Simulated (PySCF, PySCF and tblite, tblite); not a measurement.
# C₉H₁₂: telling isomers apart by computed NMR, part 2 of 3

PySCF and tblite. Atoms count from 0.

### 7 Shieldings, isomer B, conformer 2: PBE0/6-31G*

Job settings and geometry (Å):

```
{"job": {"xc": "PBE0", "basis": "6-31G*", "kind": "nmr", "pop": false}, "charge": 0, "multiplicity": 1}
C      2.631351    -0.817340     0.282315
C      1.594457     0.296724     0.211196
C      0.167294    -0.145327     0.013194
C     -0.186112    -1.482735    -0.098059
C     -1.504314    -1.864828    -0.279459
C     -2.496034    -0.905748    -0.353149
C     -2.156503     0.430755    -0.243736
C     -0.839327     0.826093    -0.061011
C     -0.512349     2.284557     0.054826
H      2.429597    -1.485550     1.116480
H      2.646293    -1.395828    -0.638643
H      3.620114    -0.385901     0.426423
H      1.647986     0.884279     1.133516
H      1.862217     0.972415    -0.607651
H      0.571190    -2.248530    -0.043804
H     -1.752515    -2.912911    -0.362714
H     -3.527459    -1.193596    -0.494633
H     -2.930158     1.183876    -0.301156
H      0.178194     2.590388    -0.730940
H     -1.414123     2.886250    -0.026046
H     -0.038720     2.499900     1.012509
```

Standard output:

```text
coarse grid: 17216 points
cycle   1  E = -349.7777184756  dE =  1.334e+00  |g| = 4.642e-01  |ddm| = 4.294e+00
cycle   2  E = -349.7839966135  dE = -6.278e-03  |g| = 4.516e-01  |ddm| = 1.058e+00
cycle   3  E = -349.8397798533  dE = -5.578e-02  |g| = 2.204e-02  |ddm| = 5.546e-01
cycle   4  E = -349.8397760854  dE =  3.768e-06  |g| = 2.154e-02  |ddm| = 4.565e-02
cycle   5  E = -349.8398978587  dE = -1.218e-04  |g| = 5.592e-03  |ddm| = 2.976e-02
cycle   6  E = -349.8399064543  dE = -8.596e-06  |g| = 1.232e-03  |ddm| = 7.633e-03
final grid: 165336 points
cycle   7  E = -349.7600111513  dE = -6.131e-05  |g| = 9.759e-03  |ddm| = 4.405e-02
cycle   8  E = -349.7600098604  dE =  1.291e-06  |g| = 1.014e-02  |ddm| = 2.266e-02
cycle   9  E = -349.7600375429  dE = -2.768e-05  |g| = 1.378e-03  |ddm| = 1.245e-02
cycle  10  E = -349.7600380565  dE = -5.136e-07  |g| = 3.536e-04  |ddm| = 1.926e-03
cycle  11  E = -349.7600380902  dE = -3.370e-08  |g| = 6.202e-05  |ddm| = 3.938e-04
cycle  12  E = -349.7600380910  dE = -7.993e-10  |g| = 2.865e-05  |ddm| = 9.480e-05
converged SCF energy = -349.7600380910

GIAO shielding tensors (ppm)
atom      isotropic    diamagn.    paramagn.     s11        s22        s33       span
  0 C      183.505     247.436     -63.930    178.993    181.046    190.477     11.484
  1 C      169.384     250.186     -80.802    163.981    165.701    178.469     14.488
  2 C       63.220     252.474    -189.253    -21.784     30.184    181.262    203.046
  3 C       77.511     260.939    -183.428    -18.149     63.054    187.627    205.776
  4 C       76.045     257.931    -181.886    -20.230     62.960    185.404    205.634
  5 C       76.524     257.506    -180.982    -18.970     63.429    185.114    204.083
  6 C       72.301     259.556    -187.255    -20.126     69.795    167.234    187.360
  7 C       66.673     252.562    -185.889    -22.559     40.013    182.564    205.123
  8 C      174.064     253.865     -79.801    160.365    171.303    190.523     30.158
  9 H       30.955      30.589       0.366     26.851     29.257     36.756      9.905
 10 H       30.955      30.588       0.367     26.855     29.252     36.759      9.904
 11 H       31.027      29.409       1.618     25.863     29.535     37.684     11.821
 12 H       29.654      32.761      -3.108     23.087     31.486     34.387     11.301
 13 H       29.653      32.759      -3.106     23.088     31.483     34.389     11.301
 14 H       25.060      33.480      -8.420     20.030     23.827     31.322     11.292
 15 H       25.060      28.921      -3.861     21.212     25.848     28.119      6.907
 16 H       25.143      27.817      -2.674     21.454     26.101     27.873      6.419
 17 H       25.119      30.558      -5.439     20.958     24.858     29.541      8.583
 18 H       30.111      31.868      -1.757     25.098     30.110     35.125     10.027
 19 H       30.319      30.872      -0.553     24.925     30.202     35.830     10.905
 20 H       30.113      31.866      -1.753     25.106     30.099     35.133     10.027
```

Run time: 21 s. Hardware: 1 thread of Arm Neoverse V1, shared host.

In short: HOMO -6.49 eV, LUMO 0.45 eV; dipole 0.66 D.

### 8 The ensemble, isomer B: properties at PBE0/6-31G*

Job settings and geometry (Å):

```
{"job": {"study": "conf", "smiles": "CCc1ccccc1C", "search": {"seed": 1806, "n_embed": 60, "ff_keep": 14, "window": 2.5, "nmax": 6, "temps": [250, 298.15, 350], "t_ref": 298.15, "order": 0.0005}, "level": {"nmr": {"xc": "PBE0", "basis": "6-31G*"}}, "kind": "conf"}, "charge": 0, "multiplicity": 1}
C     -2.524228    -0.095098     0.059710
C     -1.388563     0.277425     1.015591
C     -0.064398    -0.187882     0.473332
C      0.354753    -1.482502     0.752619
C      1.542353    -1.979793     0.249191
C      2.333259    -1.173928    -0.549389
C      1.925661     0.116616    -0.833226
C      0.732747     0.625654    -0.335591
C      0.338088     2.036068    -0.663937
H     -3.480913     0.239636     0.455008
H     -2.373255     0.362574    -0.915315
H     -2.562779    -1.173557    -0.076578
H     -1.384125     1.356464     1.171366
H     -1.570293    -0.200202     1.981161
H     -0.263729    -2.109863     1.379691
H      1.848177    -2.989925     0.479143
H      3.264613    -1.547293    -0.949413
H      2.546469     0.744432    -1.457394
H      0.321361     2.649133     0.237468
H      1.048130     2.475979    -1.360101
H     -0.652249     2.073004    -1.113806
```

Standard output:

```text
conformer  sym    E(xTB)   E(DFT)   G(298.15 K)  weight  dipole/D
    1     C1      0.000    0.000    0.000   0.8131    0.519
    2     Cs      0.793    0.302    0.871   0.1869    0.659

mean shielding (ppm) by class
class atoms           250 K   298.15 K      350 K
  0 C  0            178.894    178.967    179.027
  1 C  1            167.232    167.266    167.294
  2 C  2             61.334     61.364     61.389
  3 C  3             73.814     73.872      73.92
  4 C  4             75.681     75.687     75.691
  5 C  5             76.295     76.298     76.301
  6 C  6             71.771     71.779     71.786
  7 C  7             68.036     68.014     67.996
  8 C  8             174.62    174.612    174.604
  9 H  9,10,11       31.143     31.141     31.139
 10 H  12,13         29.655     29.655     29.655
 11 H  14            25.104     25.104     25.103
 12 H  15            25.121      25.12     25.119
 13 H  16             25.19     25.189     25.189
 14 H  17            25.167     25.166     25.166
 15 H  18,19,20      30.093     30.094     30.095
```

The search (ETKDG and KDG, MMFF94s, GFN2-xTB) embedded 60 structures, kept 2 distinct ones after the force field and 2 after xTB; 2 were carried on (window 2.5 kcal/mol at the search's own energies). Energies: PBE0/6-31G* with D3(BJ).

The conformers at 298 K:

```csv
no.,group,mirror pair,ΔE xTB,ΔE DFT,ΔG,weight (%),μ (D),C0–C1–C2–C3 (°),"A, B, C (GHz)"
1,C1,yes,0.00,0.00,0.00,81.3,0.52,-87,"2.51, 1.46, 1.01"
2,Cs,no,0.79,0.30,0.87,18.7,0.66,0,"2.43, 1.48, 0.94"
```

Energies in kcal/mol. ΔG holds xTB vibrations and rotation, symmetry numbers and mirror pairs.

Weights (%) by temperature:

```
no.  250 K  298 K  350 K
  1   82.6   81.3   80.2
  2   17.4   18.7   19.8
```

How the weights hang on the way they are made:

```
                                  scheme    1   2  mean μ (D)
                         DFT free energy   81  19        0.55
            DFT energy, symmetry counted   77  23        0.55
                        DFT energy alone   62  38        0.57
            xTB energy, symmetry counted   88  12        0.54
                         xTB free energy   91   9        0.53
                   lowest conformer only  100   0        0.52
                           equal weights   50  50        0.59
conformers found from three starts alone  100   0        0.52
```

Shifts against references run at the same level (13C TMS 196.4, 1H TMS 32.41 ppm of shielding), by class of atoms, at 298 K:

```csv
atoms,environment,no. 1,no. 2,average
C2,substituted aromatic carbon,135.4,133.2,135.0
C7,substituted aromatic carbon,128.1,129.7,128.4
C6,aromatic CH,124.7,124.1,124.6
C3,aromatic CH,123.4,118.9,122.5
C4,aromatic CH,120.8,120.3,120.7
C5,aromatic CH,120.1,119.9,120.1
C1,sp3 CH2 on an aromatic ring,29.6,27.0,29.1
C8,methyl carbon on an aromatic ring,21.7,22.3,21.8
C0,methyl carbon,18.5,12.9,17.4
H14,hydrogen on an aromatic CH,7.30,7.35,7.31
H15,hydrogen on an aromatic CH,7.28,7.35,7.29
H17,hydrogen on an aromatic CH,7.23,7.29,7.25
H16,hydrogen on an aromatic CH,7.21,7.27,7.22
"H12, H13",hydrogen on an sp3 CH2 on an aromatic ring,2.76,2.76,2.76
"H18, H19, H20",hydrogen on a methyl carbon on an aromatic ring,2.34,2.23,2.32
"H9, H10, H11",hydrogen on a methyl carbon,1.23,1.43,1.27
```

Effective distances for nuclear Overhauser effects, ⟨r⁻⁶⟩^(−1/6) over all pairs of two classes (Å): H14···H15 2.45; H16···H17 2.46; H15···H16 2.48; H9···H12 2.60; H17···H18 2.68; H12···H14 2.72; H12···H18 2.81; H9···H14 2.98.

### 9 GFN2-xTB relaxation, isomer C, conformer 1

Job settings and geometry (Å):

```
{"job": {"xc": "GFN2-xTB", "basis": "xTB", "kind": "relax"}, "charge": 0, "multiplicity": 1}
C     -2.826700    -0.741100    -0.588500
C     -2.100000     0.014400     0.500700
C     -0.677000     0.352200     0.104800
C     -0.413200     1.572600    -0.557100
C      0.887000     1.871200    -0.939800
C      1.922000     0.974900    -0.703200
C      1.676500    -0.231600    -0.048800
C      2.791200    -1.212700     0.191400
C      0.368800    -0.546300     0.340500
H     -3.857800    -0.976700    -0.259200
H     -2.334200    -1.679800    -0.839400
H     -2.904800    -0.142100    -1.500300
H     -2.645700     0.927600     0.777100
H     -2.071300    -0.597300     1.421500
H     -1.215900     2.281200    -0.750500
H      1.089000     2.813000    -1.442700
H      2.935400     1.229600    -1.021100
H      2.861600    -1.907000    -0.663400
H      3.742300    -0.699600     0.322300
H      2.610600    -1.799400     1.102400
H      0.153500    -1.486400     0.833200
```

Standard output:

```text
step      E/eV     max force
  0    -690.70570    0.995
  1    -690.74632    0.431
  2    -690.75796    0.299
  3    -690.76790    0.177
  4    -690.76976    0.083
  5    -690.77072    0.067
  6    -690.77164    0.085
  7    -690.77245    0.078
  8    -690.77281    0.040
  9    -690.77281    0.040
 10    -690.77295    0.029
 11    -690.77327    0.029
 12    -690.77337    0.024
 13    -690.77353    0.022
 14    -690.77364    0.023
 15    -690.77378    0.025
 16    -690.77389    0.023
 17    -690.77400    0.021
 18    -690.77410    0.018
 19    -690.77419    0.020
 20    -690.77426    0.017
 21    -690.77432    0.017
 22    -690.77440    0.021
 23    -690.77451    0.024
 24    -690.77462    0.025
 25    -690.77470    0.019
 26    -690.77475    0.016
 27    -690.77479    0.016
 28    -690.77483    0.015
 29    -690.77487    0.015
 30    -690.77491    0.014
 31    -690.77495    0.015
 32    -690.77501    0.018
 33    -690.77508    0.019
 34    -690.77514    0.019
 35    -690.77519    0.015
 36    -690.77522    0.014
 37    -690.77526    0.013
 38    -690.77528    0.012
 39    -690.77530    0.010
 40    -690.77532    0.008
 41    -690.77533    0.007
 42    -690.77534    0.007
 43    -690.77535    0.008
 44    -690.77536    0.009
 45    -690.77537    0.007
 46    -690.77538    0.005
 47    -690.77538    0.004
```

Gain 0.070 eV; displacement 0.04 Å root mean square.

### 10 Shieldings, isomer C, conformer 1: PBE0/6-31G*

Job settings and geometry (Å):

```
{"job": {"xc": "PBE0", "basis": "6-31G*", "kind": "nmr", "pop": false}, "charge": 0, "multiplicity": 1}
C     -2.801839    -0.733377    -0.596231
C     -2.085647     0.014666     0.529972
C     -0.683573     0.365748     0.118680
C     -0.415813     1.559553    -0.538026
C      0.870879     1.856789    -0.949237
C      1.901966     0.966401    -0.709603
C      1.656714    -0.233894    -0.055228
C      2.765006    -1.213840     0.189207
C      0.360199    -0.519019     0.350068
H     -3.818184    -0.985811    -0.301730
H     -2.270979    -1.651877    -0.836955
H     -2.841806    -0.117919    -1.492278
H     -2.641025     0.924487     0.767499
H     -2.063718    -0.614544     1.422296
H     -1.217790     2.260085    -0.723283
H      1.072195     2.789042    -1.457308
H      2.906278     1.205557    -1.029411
H      2.847867    -1.899594    -0.655035
H      3.718362    -0.702211     0.300930
H      2.572850    -1.802998     1.083195
H      0.159139    -1.450301     0.862557
```

Standard output:

```text
coarse grid: 17216 points
cycle   1  E = -349.7807691642  dE =  1.320e+00  |g| = 4.635e-01  |ddm| = 4.301e+00
cycle   2  E = -349.7871871922  dE = -6.418e-03  |g| = 4.501e-01  |ddm| = 1.064e+00
cycle   3  E = -349.8427397889  dE = -5.555e-02  |g| = 2.433e-02  |ddm| = 5.611e-01
cycle   4  E = -349.8427634972  dE = -2.371e-05  |g| = 2.177e-02  |ddm| = 4.775e-02
cycle   5  E = -349.8428823824  dE = -1.189e-04  |g| = 6.363e-03  |ddm| = 2.904e-02
cycle   6  E = -349.8428930869  dE = -1.070e-05  |g| = 1.591e-03  |ddm| = 8.195e-03
cycle   7  E = -349.8428937278  dE = -6.409e-07  |g| = 2.199e-04  |ddm| = 1.630e-03
final grid: 165336 points
cycle   8  E = -349.7617176862  dE = -4.216e-05  |g| = 8.986e-03  |ddm| = 3.735e-02
cycle   9  E = -349.7617185752  dE = -8.890e-07  |g| = 8.994e-03  |ddm| = 2.042e-02
cycle  10  E = -349.7617406003  dE = -2.203e-05  |g| = 6.131e-04  |ddm| = 1.037e-02
cycle  11  E = -349.7617406754  dE = -7.505e-08  |g| = 3.152e-04  |ddm| = 9.802e-04
cycle  12  E = -349.7617407022  dE = -2.685e-08  |g| = 6.685e-05  |ddm| = 3.868e-04
cycle  13  E = -349.7617407033  dE = -1.042e-09  |g| = 2.623e-05  |ddm| = 9.414e-05
cycle  14  E = -349.7617407034  dE = -1.729e-10  |g| = 4.658e-06  |ddm| = 2.974e-05
converged SCF energy = -349.7617407034

GIAO shielding tensors (ppm)
atom      isotropic    diamagn.    paramagn.     s11        s22        s33       span
  0 C      175.270     247.342     -72.072    164.951    166.250    194.608     29.657
  1 C      163.535     248.770     -85.236    148.621    160.403    181.580     32.960
  2 C       58.752     252.445    -193.694    -24.636     17.654    183.237    207.873
  3 C       77.014     261.085    -184.071    -13.144     67.472    176.714    189.858
  4 C       73.550     258.229    -184.679    -22.012     59.358    183.303    205.315
  5 C       75.957     259.276    -183.319    -14.987     67.204    175.653    190.641
  6 C       64.991     251.489    -186.498    -25.094     35.335    184.730    209.824
  7 C      173.216     251.805     -78.589    152.569    170.642    196.438     43.869
  8 C       73.579     263.251    -189.672    -14.735     72.403    163.070    177.805
  9 H       31.035      29.363       1.672     27.177     27.560     38.367     11.190
 10 H       31.225      30.408       0.817     26.601     31.116     35.958      9.358
 11 H       31.221      30.192       1.028     26.735     30.802     36.126      9.392
 12 H       29.707      31.387      -1.680     25.735     28.916     34.470      8.735
 13 H       29.727      31.802      -2.075     25.703     29.223     34.254      8.551
 14 H       25.308      31.917      -6.608     21.546     24.724     29.655      8.110
 15 H       25.085      28.924      -3.839     21.425     25.873     27.957      6.532
 16 H       25.286      29.906      -4.620     21.464     25.100     29.294      7.829
 17 H       29.798      29.773       0.024     26.744     27.199     35.451      8.707
 18 H       30.185      29.383       0.801     25.090     29.942     35.522     10.433
 19 H       30.196      30.433      -0.237     25.041     30.416     35.130     10.088
 20 H       25.277      34.751      -9.474     21.169     23.370     31.292     10.123
```

It took 21 s on 1 thread of Arm Neoverse V1, shared host.

In short: HOMO -6.53 eV, LUMO 0.40 eV; dipole 0.31 D.

### 11 Averages, isomer C: properties at PBE0/6-31G*

Job settings and geometry (Å):

```
{"job": {"study": "conf", "smiles": "CCc1cccc(C)c1", "search": {"seed": 1806, "n_embed": 60, "ff_keep": 14, "window": 2.5, "nmax": 6, "temps": [250, 298.15, 350], "t_ref": 298.15, "order": 0.0005}, "level": {"nmr": {"xc": "PBE0", "basis": "6-31G*"}}, "kind": "conf"}, "charge": 0, "multiplicity": 1}
C     -2.801839    -0.733377    -0.596231
C     -2.085647     0.014666     0.529972
C     -0.683573     0.365748     0.118680
C     -0.415813     1.559553    -0.538026
C      0.870879     1.856789    -0.949237
C      1.901966     0.966401    -0.709603
C      1.656714    -0.233894    -0.055228
C      2.765006    -1.213840     0.189207
C      0.360199    -0.519019     0.350068
H     -3.818184    -0.985811    -0.301730
H     -2.270979    -1.651877    -0.836955
H     -2.841806    -0.117919    -1.492278
H     -2.641025     0.924487     0.767499
H     -2.063718    -0.614544     1.422296
H     -1.217790     2.260085    -0.723283
H      1.072195     2.789042    -1.457308
H      2.906278     1.205557    -1.029411
H      2.847867    -1.899594    -0.655035
H      3.718362    -0.702211     0.300930
H      2.572850    -1.802998     1.083195
H      0.159139    -1.450301     0.862557
```

Standard output:

```text
conformer  sym    E(xTB)   E(DFT)   G(298.15 K)  weight  dipole/D
    1     C1      0.000    0.000    0.000   1.0000    0.311

mean shielding (ppm) by class
class atoms           250 K   298.15 K      350 K
  0 C  0             175.27     175.27     175.27
  1 C  1            163.535    163.535    163.535
  2 C  2             58.752     58.752     58.752
  3 C  3             77.014     77.014     77.014
  4 C  4              73.55      73.55      73.55
  5 C  5             75.957     75.957     75.957
  6 C  6              64.99      64.99      64.99
  7 C  7            173.216    173.216    173.216
  8 C  8             73.579     73.579     73.579
  9 H  9,10,11        31.16      31.16      31.16
 10 H  12,13         29.717     29.717     29.717
 11 H  14            25.308     25.308     25.308
 12 H  15            25.085     25.085     25.085
 13 H  16            25.286     25.286     25.286
 14 H  17,18,19      30.059     30.059     30.059
 15 H  20            25.277     25.277     25.277
```

The search (ETKDG and KDG, MMFF94s, GFN2-xTB) embedded 60 structures, kept 1 distinct ones after the force field and 1 after xTB; 1 was carried on (window 2.5 kcal/mol at the search's own energies). Energies: PBE0/6-31G* with D3(BJ).

The conformers at 298 K:

| no. | group | mirror pair | ΔE xTB | ΔE DFT | ΔG | weight (%) | μ (D) | C0–C1–C2–C3 (°) | A, B, C (GHz) |
| --- | --- | --- | --- | --- | --- | --- | --- | --- | --- |
| 1 | C1 | yes | 0.00 | 0.00 | 0.00 | 100.0 | 0.31 | 89 | 2.91, 1.17, 0.90 |

Energies in kcal/mol. ΔG holds xTB vibrations and rotation, symmetry numbers and mirror pairs.

Shifts against references run at the same level (13C TMS 196.4, 1H TMS 32.41 ppm of shielding), by class of atoms, at 298 K:

```
        atoms                                      environment  average
           C2                      substituted aromatic carbon    137.6
           C6                      substituted aromatic carbon    131.4
           C4                                      aromatic CH    122.8
           C8                                      aromatic CH    122.8
           C5                                      aromatic CH    120.4
           C3                                      aromatic CH    119.4
           C1                      sp3 CH2 on an aromatic ring     32.9
           C7                methyl carbon on an aromatic ring     23.2
           C0                                    methyl carbon     21.1
          H15                       hydrogen on an aromatic CH     7.33
          H20                       hydrogen on an aromatic CH     7.13
          H16                       hydrogen on an aromatic CH     7.13
          H14                       hydrogen on an aromatic CH     7.10
     H12, H13       hydrogen on an sp3 CH2 on an aromatic ring     2.70
H17, H18, H19  hydrogen on a methyl carbon on an aromatic ring     2.35
 H9, H10, H11                      hydrogen on a methyl carbon     1.25
```

Effective distances for nuclear Overhauser effects, ⟨r⁻⁶⟩^(−1/6) over all pairs of two classes (Å): H14···H15 2.46; H15···H16 2.46; H9···H12 2.61; H12···H20 2.70; H12···H14 2.72; H17···H20 2.81; H16···H17 2.82; H9···H20 3.42.

(Part 2 of 3 ends here.)
